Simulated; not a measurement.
# KN₂, charge +1: a pair, distance and angle

Aim: map the energy of KN₂, charge +1 over two coordinates, and find its wells, ridges and stiffness.

The runs use an electronic-structure code; RHF-MP2, frozen core/def2-TZVPD.

### Step 1. Where the work starts

3 atoms, charge 1, spin multiplicity 1.

Atoms are counted from 1 here; the program's logs count them from 0.

Bond lengths: K1–N2 2.905 Å, N2–N3 1.111 Å. Angles: K1–N2–N3 180.0°.

As a file:

```xyz
3

K    -0.0042    0.0434   -2.3064
N     0.0011   -0.0112    0.5980
N     0.0031   -0.0322    1.7085
```

### Step 2. Relaxing the molecule

input.yaml reads:

```yaml
crystal:
  periodic: [false, false, false]
  atoms:
    - { symbol: K, position_ang: [-0.004216, 0.043369, -2.30638] }
    - { symbol: "N", position_ang: [0.001089, -0.011206, 0.598029] }
    - { symbol: "N", position_ang: [0.003127, -0.032163, 1.708451] }
total_charge: 1
basis:
  gaussian: { orbitals: def2-TZVPD }
hamiltonian:
  xc: hf
output:
  forces: true
correlation:
  method: mp2
relax:
  f_tol: 0.003
  max_steps: 120
```

Launch:

```
$ dft run input.yaml --threads 1 --pin off --max-ram 2560MiB --backend cpu --events-out ev --progress --plain --runs-dir out
```

What it wrote:

```text
Warning: RAYON_NUM_THREADS=1 ignored (pool sized by the plan → 1); use --threads N
The last accepted step is kept in <dir> (removed where the run ends without a failure and the disk answers)
Engine: dft, aarch64-unknown-linux-gnu
Functional definition: HF
  exchange = exact_x
  correlation = 0
these checks for a lower state are left out or cut short: cluster_reference
891 factors; integrals over basis functions are off by at most 3.6e-4 eV
mean field evaluation 1: about -19263.6557 eV, gradient 3.1e1 eV
mean field evaluation 2: about -19263.6561 eV, gradient 3.1e1 eV
mean field evaluation 4: about -19265.5737 eV, gradient 1.6e0 eV
mean field evaluation 8: about -19265.5800 eV, gradient 2.4e-5 eV
mean field -19265.57997587 eV, -707.9970054339 hartree, gradient 1.1e-6 eV, S^2 0.000000; 0 other end points of the search recorded, 0 dependent functions left out
7 core orbitals not correlated: weight in the atoms' cores, before any rotation towards them, 1.000 or more for the frozen orbitals, at most 0.000 for the correlated occupied ones
reference -19265.57997587 eV, -707.9970054339 hartree; 9, 9 occupied and 94, 94 virtual orbitals, 891 factors
second order -14.44765850 eV of doubles, -0.00000000 eV of singles
the calculation of the forces begins
relax step   1: F+E_penalty+E_count = -19280.02763436 eV  Δ(F+E_penalty+E_count) = +0.000e0 eV  max|allowed force component| = 2.352e-1 eV/Å  Δτ_max = 0.0000 Å  (45 SCF iters, accepted)
these checks for a lower state are left out or cut short: starts, cluster_reference, orbital_swaps, neighbouring_geometries, increment
891 factors; integrals over basis functions are off by at most 3.6e-4 eV
mean field evaluation 16: about -19265.5668 eV, gradient 9.2e-5 eV
mean field -19265.56711059 eV, -707.9965326437 hartree, gradient 2.9e-6 eV, S^2 0.000000; 0 other end points of the search recorded, 0 dependent functions left out
7 core orbitals not correlated: weight in the atoms' cores, before any rotation towards them, 1.000 or more for the frozen orbitals, at most 0.000 for the correlated occupied ones
reference -19265.56711059 eV, -707.9965326437 hartree; 9, 9 occupied and 94, 94 virtual orbitals, 891 factors
second order -14.46097611 eV of doubles, -0.00000000 eV of singles
the calculation of the forces begins
relax step   2: F+E_penalty+E_count = -19280.02808670 eV  Δ(F+E_penalty+E_count) = -4.523e-4 eV  max|allowed force component| = 1.680e-2 eV/Å  Δτ_max = 0.0077 Å  (34 SCF iters, accepted)
these checks for a lower state are left out or cut short: starts, cluster_reference, orbital_swaps, neighbouring_geometries, increment
891 factors; integrals over basis functions are off by at most 3.6e-4 eV
mean field -19265.56795493 eV, -707.9965636729 hartree, gradient 1.5e-6 eV, S^2 0.000000; 0 other end points of the search recorded, 0 dependent functions left out
7 core orbitals not correlated: weight in the atoms' cores, before any rotation towards them, 1.000 or more for the frozen orbitals, at most 0.000 for the correlated occupied ones
reference -19265.56795493 eV, -707.9965636729 hartree; 9, 9 occupied and 94, 94 virtual orbitals, 891 factors
second order -14.46028018 eV of doubles, -0.00000000 eV of singles
the calculation of the forces begins
relax step   3: F+E_penalty+E_count = -19280.02823512 eV  Δ(F+E_penalty+E_count) = -1.484e-4 eV  max|allowed force component| = 8.755e-3 eV/Å  Δτ_max = 0.0106 Å  (32 SCF iters, accepted)
these checks for a lower state are left out or cut short: starts, cluster_reference, orbital_swaps, neighbouring_geometries, increment
891 factors; integrals over basis functions are off by at most 3.6e-4 eV
mean field evaluation 32: about -19265.5682 eV, gradient 2.6e-2 eV
mean field -19265.56857477 eV, -707.9965864515 hartree, gradient 2.9e-6 eV, S^2 0.000000; 0 other end points of the search recorded, 0 dependent functions left out
7 core orbitals not correlated: weight in the atoms' cores, before any rotation towards them, 1.000 or more for the frozen orbitals, at most 0.000 for the correlated occupied ones
reference -19265.56857477 eV, -707.9965864515 hartree; 9, 9 occupied and 94, 94 virtual orbitals, 891 factors
second order -14.45966298 eV of doubles, -0.00000000 eV of singles
the calculation of the forces begins
relax step   4: F+E_penalty+E_count = -19280.02823776 eV  Δ(F+E_penalty+E_count) = -2.640e-6 eV  max|allowed force component| = 8.596e-5 eV/Å  Δτ_max = 0.0015 Å  (26 SCF iters, accepted)
these checks for a lower state are left out or cut short: cluster_reference
891 factors; integrals over basis functions are off by at most 3.6e-4 eV
mean field -19265.56857477 eV, -707.9965864515 hartree, gradient 2.9e-6 eV, S^2 0.000000; 1 other end points of the search recorded, 0 dependent functions left out
7 core orbitals not correlated: weight in the atoms' cores, before any rotation towards them, 1.000 or more for the frozen orbitals, at most 0.000 for the correlated occupied ones
reference -19265.56857477 eV, -707.9965864515 hartree; 9, 9 occupied and 94, 94 virtual orbitals, 891 factors
second order -14.45966298 eV of doubles, -0.00000000 eV of singles
the calculation of the forces begins
Total energy: -19280.02823776 eV, -708.5279692650 hartree
Atom 0 at    -0.004253     0.043750    -2.326141 Å, force    -0.000000     0.000003    -0.000086 eV/Å
Atom 1 at     0.001109    -0.011409     0.606971 Å, force     0.000001    -0.000006     0.000061 eV/Å
Atom 2 at     0.003144    -0.032341     1.719270 Å, force    -0.000000     0.000003     0.000025 eV/Å
Dipole moment:    -0.002345     0.024118    -1.282388 e Å
Checks for a lower state left out: cluster_reference
```

Run time: 13 s. Hardware: 1 thread of Arm Neoverse V2, shared host; peak memory 0.23 GiB.

Relaxation path:

```csv
step,energy from step 1 (eV),largest force component (eV/Å)
1,0.0000,0.2352
2,-0.0005,0.0168
3,-0.0006,0.0088
4,-0.0006,0.0001
```

Distances of close pairs at the start and the end, largest changes first:

```csv
bond,before (Å),after (Å),change (Å)
K1–N2,2.905,2.934,+0.029
N2–N3,1.111,1.112,+0.002
```

### Step 3. The part N₂ alone, at the geometry typed

input.yaml reads:

```yaml
crystal:
  periodic: [false, false, false]
  atoms:
    - { symbol: "N", position_ang: [0.001109, -0.011409, 0.606971] }
    - { symbol: "N", position_ang: [0.003144, -0.032341, 1.71927] }
basis:
  gaussian: { orbitals: def2-TZVPD }
hamiltonian:
  xc: hf
output:
  forces: true
correlation:
  method: mp2
```

Launch:

```
$ dft run input.yaml --threads 1 --pin off --max-ram 2560MiB --backend cpu --events-out ev --progress --plain --runs-dir out
```

What it wrote:

```text
Warning: RAYON_NUM_THREADS=1 ignored (pool sized by the plan → 1); use --threads N
[... 4 set-up lines as earlier in the session ...]
478 factors; integrals over basis functions are off by at most 7.8e-4 eV
mean field evaluation 1: about -2965.3260 eV, gradient 1.0e1 eV
mean field evaluation 2: about -2965.3283 eV, gradient 1.0e1 eV
mean field evaluation 4: about -2965.6284 eV, gradient 3.8e-1 eV
mean field evaluation 8: about -2965.6288 eV, gradient 2.7e-5 eV
mean field -2965.62881825 eV, -108.9848488952 hartree, gradient 2.8e-6 eV, S^2 0.000000; 0 other end points of the search recorded, 0 dependent functions left out
2 core orbitals not correlated: weight in the atoms' cores, before any rotation towards them, 1.000 or more for the frozen orbitals, at most 0.000 for the correlated occupied ones
reference -2965.62881825 eV, -108.9848488952 hartree; 5, 5 occupied and 67, 67 virtual orbitals, 478 factors
second order -10.27877143 eV of doubles, -0.00000000 eV of singles
the calculation of the forces begins
Total energy: -2975.90758968 eV, -109.3625867780 hartree
Atom 0 at     0.001109    -0.011409     0.606971 Å, force    -0.000113     0.001162    -0.061739 eV/Å
Atom 1 at     0.003144    -0.032341     1.719270 Å, force     0.000113    -0.001162     0.061739 eV/Å
Dipole moment:     0.000000    -0.000000     0.000000 e Å
```

It took 0.51 s on 1 thread of Arm Neoverse V2, shared host; peak memory 0.097 GiB.

### Step 4. Reference: K+ by itself, as typed

input.yaml reads:

```yaml
crystal:
  periodic: [false, false, false]
  atoms:
    - { symbol: K, position_ang: [-0.004253, 0.04375, -2.326141] }
total_charge: 1
basis:
  gaussian: { orbitals: def2-TZVPD }
hamiltonian:
  xc: hf
correlation:
  method: mp2
```

Launch:

```
$ dft run input.yaml --threads 1 --pin off --max-ram 2560MiB --backend cpu --events-out ev --progress --plain --runs-dir out
```

What it wrote:

```text
Warning: RAYON_NUM_THREADS=1 ignored (pool sized by the plan → 1); use --threads N
[... 4 set-up lines as earlier in the session ...]
206 factors; integrals over basis functions are off by at most 1.5e-4 eV
mean field evaluation 1: about -16299.7846 eV, gradient 2.3e-1 eV
mean field evaluation 2: about -16299.7846 eV, gradient 2.3e-1 eV
mean field evaluation 4: about -16299.7848 eV, gradient 4.2e-4 eV
mean field -16299.78475555 eV, -599.0060413757 hartree, gradient 2.4e-6 eV, S^2 0.000000; 0 other end points of the search recorded, 0 dependent functions left out
5 core orbitals not correlated: weight in the atoms' cores, before any rotation towards them, 1.000 or more for the frozen orbitals, at most 0.000 for the correlated occupied ones
reference -16299.78475555 eV, -599.0060413757 hartree; 4, 4 occupied and 27, 27 virtual orbitals, 206 factors
second order -4.10192687 eV of doubles, -0.00000000 eV of singles
Total energy: -16303.88668243 eV, -599.1567844078 hartree
```

Run time: 0.09 s. Hardware: 1 thread of Arm Neoverse V2, shared host; peak memory 0.06 GiB.

### Step 5. Setting up the map

The axes are (1) distance N2···K1: 15 values from 2.464 to 4.464 Å; (2) turn of K1 about N2: 15 values from −90.0 °.

Nothing else is relaxed (both partners rigid). Energies count from the ion and the molecule far apart, frozen as in the relaxed pair, each in its own basis (no counterpoise correction). Points are written as (first, second).

Below, 1 of the grid's runs; all are launched alike.

### Step 6. Point (2.937 Å, 0.0°)

input.yaml reads:

```yaml
crystal:
  periodic: [false, false, false]
  atoms:
    - { symbol: K, position_ang: [-0.004259, 0.043813, -2.329505] }
    - { symbol: "N", position_ang: [0.001109, -0.011409, 0.606971] }
    - { symbol: "N", position_ang: [0.003144, -0.032341, 1.71927] }
total_charge: 1
basis:
  gaussian: { orbitals: def2-TZVPD }
hamiltonian:
  xc: hf
output:
  forces: true
correlation:
  method: mp2
```

Launch:

```
$ dft run input.yaml --threads 1 --pin off --max-ram 2560MiB --backend cpu --events-out ev --progress --plain --runs-dir out
```

What it wrote:

```text
Warning: RAYON_NUM_THREADS=1 ignored (pool sized by the plan → 1); use --threads N
[... 4 set-up lines as earlier in the session ...]
815 factors; integrals over basis functions are off by at most 7.9e-4 eV
mean field evaluation 1: about -19263.6515 eV, gradient 3.1e1 eV
mean field evaluation 2: about -19263.6549 eV, gradient 3.1e1 eV
mean field evaluation 4: about -19265.5626 eV, gradient 1.6e0 eV
mean field evaluation 8: about -19265.5689 eV, gradient 2.6e-5 eV
mean field -19265.56885846 eV, -707.9965968767 hartree, gradient 1.9e-6 eV, S^2 0.000000; 0 other end points of the search recorded, 0 dependent functions left out
7 core orbitals not correlated: weight in the atoms' cores, before any rotation towards them, 1.000 or more for the frozen orbitals, at most 0.000 for the correlated occupied ones
reference -19265.56885846 eV, -707.9965968767 hartree; 9, 9 occupied and 94, 94 virtual orbitals, 815 factors
second order -14.45931609 eV of doubles, -0.00000000 eV of singles
the calculation of the forces begins
Total energy: -19280.02817455 eV, -708.5279669421 hartree
Atom 0 at    -0.004259     0.043813    -2.329505 Å, force     0.000005    -0.000053     0.002864 eV/Å
Atom 1 at     0.001109    -0.011409     0.606971 Å, force    -0.000005     0.000048    -0.002799 eV/Å
Atom 2 at     0.003144    -0.032341     1.719270 Å, force    -0.000001     0.000005    -0.000065 eV/Å
Dipole moment:    -0.002348     0.024151    -1.284128 e Å
```

It took 2.3 s on 1 thread of Arm Neoverse V2, shared host; peak memory 0.2 GiB.

Energy on the map's scale: −22.6 kJ/mol.

### Step 7. All points together

120 points were computed, 105 more follow by symmetry. Energies in kJ/mol, from the ion and the molecule far apart, frozen as in the relaxed pair, each in its own basis (no counterpoise correction):

```
turn of K1 about N2 (°) ↓, distance N2···K1 (Å) →  2.464  2.514  2.595  2.696  2.810  2.937  3.075  3.222  3.378  3.542  3.713  3.891  4.076  4.267  4.464
                                             90.0   30.3   23.0   14.0    6.2    0.8   −2.6   −4.2   −4.7   −4.5   −3.9   −3.3   −2.6   −2.1   −1.6   −1.2
                                             77.1   20.1   14.1    6.7    0.5   −3.6   −5.9   −6.8   −6.7   −6.1   −5.2   −4.4   −3.5   −2.8   −2.3   −1.8
                                             64.3   13.4    7.9    1.1   −4.4   −7.9   −9.6  −10.0   −9.5   −8.5   −7.3   −6.2   −5.1   −4.2   −3.5   −2.9
                                             51.4    8.2    2.8   −3.7   −8.9  −12.0  −13.4  −13.4  −12.6  −11.2   −9.8   −8.3   −7.0   −5.9   −4.9   −4.1
                                             38.6    4.1   −1.3   −7.8  −12.9  −15.9  −17.0  −16.7  −15.6  −13.9  −12.1  −10.4   −8.8   −7.5   −6.4   −5.4
                                             25.7    0.8   −4.6  −11.1  −16.1  −19.0  −19.9  −19.4  −18.0  −16.2  −14.1  −12.2  −10.4   −8.9   −7.6   −6.5
                                             12.9   −1.4   −6.8  −13.3  −18.3  −21.0  −21.9  −21.2  −19.7  −17.6  −15.5  −13.4  −11.5   −9.8   −8.4   −7.2
                                              0.0   −2.2   −7.6  −14.1  −19.0  −21.8  −22.6  −21.9  −20.3  −18.2  −16.0  −13.8  −11.9  −10.2   −8.7   −7.5
                                            −12.9   −1.4   −6.8  −13.3  −18.3  −21.0  −21.9  −21.2  −19.7  −17.6  −15.5  −13.4  −11.5   −9.8   −8.4   −7.2
                                            −25.7    0.8   −4.6  −11.1  −16.1  −19.0  −19.9  −19.4  −18.0  −16.2  −14.1  −12.2  −10.4   −8.9   −7.6   −6.5
                                            −38.6    4.1   −1.3   −7.8  −12.9  −15.9  −17.0  −16.7  −15.6  −13.9  −12.1  −10.4   −8.8   −7.5   −6.4   −5.4
                                            −51.4    8.2    2.8   −3.7   −8.9  −12.0  −13.4  −13.4  −12.6  −11.2   −9.8   −8.3   −7.0   −5.9   −4.9   −4.1
                                            −64.3   13.4    7.9    1.1   −4.4   −7.9   −9.6  −10.0   −9.5   −8.5   −7.3   −6.2   −5.1   −4.2   −3.5   −2.9
                                            −77.1   20.1   14.1    6.7    0.5   −3.6   −5.9   −6.8   −6.7   −6.1   −5.2   −4.4   −3.5   −2.8   −2.3   −1.8
                                            −90.0   30.3   23.0   14.0    6.2    0.8   −2.6   −4.2   −4.7   −4.5   −3.9   −3.3   −2.6   −2.1   −1.6   −1.2
```

On the same grid, largest force on an atom (eV/Å):

| turn of K1 about N2 (°) ↓, distance N2···K1 (Å) → | 2.464 | 2.514 | 2.595 | 2.696 | 2.810 | 2.937 | 3.075 | 3.222 | 3.378 | 3.542 | 3.713 | 3.891 | 4.076 | 4.267 | 4.464 |
| --- | --- | --- | --- | --- | --- | --- | --- | --- | --- | --- | --- | --- | --- | --- | --- |
| 90.0 | 1.67 | 1.38 | 0.99 | 0.64 | 0.38 | 0.26 | 0.23 | 0.21 | 0.19 | 0.18 | 0.17 | 0.15 | 0.14 | 0.13 | 0.12 |
| 77.1 | 1.38 | 1.13 | 0.80 | 0.50 | 0.28 | 0.25 | 0.23 | 0.21 | 0.21 | 0.20 | 0.18 | 0.16 | 0.15 | 0.13 | 0.12 |
| 64.3 | 1.28 | 1.03 | 0.72 | 0.44 | 0.25 | 0.23 | 0.21 | 0.23 | 0.23 | 0.22 | 0.20 | 0.18 | 0.16 | 0.14 | 0.12 |
| 51.4 | 1.25 | 1.00 | 0.69 | 0.41 | 0.21 | 0.20 | 0.22 | 0.25 | 0.25 | 0.23 | 0.21 | 0.18 | 0.16 | 0.14 | 0.13 |
| 38.6 | 1.25 | 1.00 | 0.68 | 0.39 | 0.18 | 0.16 | 0.22 | 0.24 | 0.24 | 0.23 | 0.20 | 0.18 | 0.16 | 0.14 | 0.12 |
| 25.7 | 1.26 | 1.00 | 0.67 | 0.38 | 0.16 | 0.13 | 0.18 | 0.21 | 0.21 | 0.20 | 0.18 | 0.16 | 0.14 | 0.13 | 0.11 |
| 12.9 | 1.27 | 1.00 | 0.67 | 0.37 | 0.15 | 0.08 | 0.13 | 0.16 | 0.17 | 0.17 | 0.15 | 0.14 | 0.12 | 0.11 | 0.10 |
| 0.0 | 1.27 | 1.00 | 0.67 | 0.37 | 0.15 | 0.00 | 0.09 | 0.14 | 0.15 | 0.15 | 0.14 | 0.12 | 0.11 | 0.10 | 0.09 |
| −12.9 | 1.27 | 1.00 | 0.67 | 0.37 | 0.15 | 0.08 | 0.13 | 0.16 | 0.17 | 0.17 | 0.15 | 0.14 | 0.12 | 0.11 | 0.10 |
| −25.7 | 1.26 | 1.00 | 0.67 | 0.38 | 0.16 | 0.13 | 0.18 | 0.21 | 0.21 | 0.20 | 0.18 | 0.16 | 0.14 | 0.13 | 0.11 |
| −38.6 | 1.25 | 1.00 | 0.68 | 0.39 | 0.18 | 0.16 | 0.22 | 0.24 | 0.24 | 0.23 | 0.20 | 0.18 | 0.16 | 0.14 | 0.12 |
| −51.4 | 1.25 | 1.00 | 0.69 | 0.41 | 0.21 | 0.20 | 0.22 | 0.25 | 0.25 | 0.23 | 0.21 | 0.18 | 0.16 | 0.14 | 0.13 |
| −64.3 | 1.28 | 1.03 | 0.72 | 0.44 | 0.25 | 0.23 | 0.21 | 0.23 | 0.23 | 0.22 | 0.20 | 0.18 | 0.16 | 0.14 | 0.12 |
| −77.1 | 1.38 | 1.13 | 0.80 | 0.50 | 0.28 | 0.25 | 0.23 | 0.21 | 0.21 | 0.20 | 0.18 | 0.16 | 0.15 | 0.13 | 0.12 |
| −90.0 | 1.67 | 1.38 | 0.99 | 0.64 | 0.38 | 0.26 | 0.23 | 0.21 | 0.19 | 0.18 | 0.17 | 0.15 | 0.14 | 0.13 | 0.12 |

### Step 8. Results

| quantity | value |
| --- | --- |
| lowest point | (2.937 Å, 0.0°), −22.6 kJ/mol |
| highest computed point | (2.464 Å, −90.0°), 52.8 kJ/mol above the lowest |
| largest force on an atom (eV/Å) | 0.00 at (2.937 Å, 0.0°) to 1.67 at (2.464 Å, −90.0°); 0.00 at the lowest point |
| time for the whole task | 4.9 min on 1 thread, shared host |

The lowest computed point is at (2.937 Å, 0.0°), −22.6 kJ/mol from the ion and the molecule far apart, frozen as in the relaxed pair, each in its own basis (no counterpoise correction). The grid is coarse, so the lowest point of the scanned range may lie between grid points; coordinates that were held can hide deeper minima. No other kind of well shows on this grid. The highest computed point, (2.464 Å, 90.0°), lies 52.8 kJ/mol above the lowest. Round the minimum the two coordinates are nearly uncoupled. No counterpoise correction was made, so wells between separate parts tend to come out somewhat too deep.
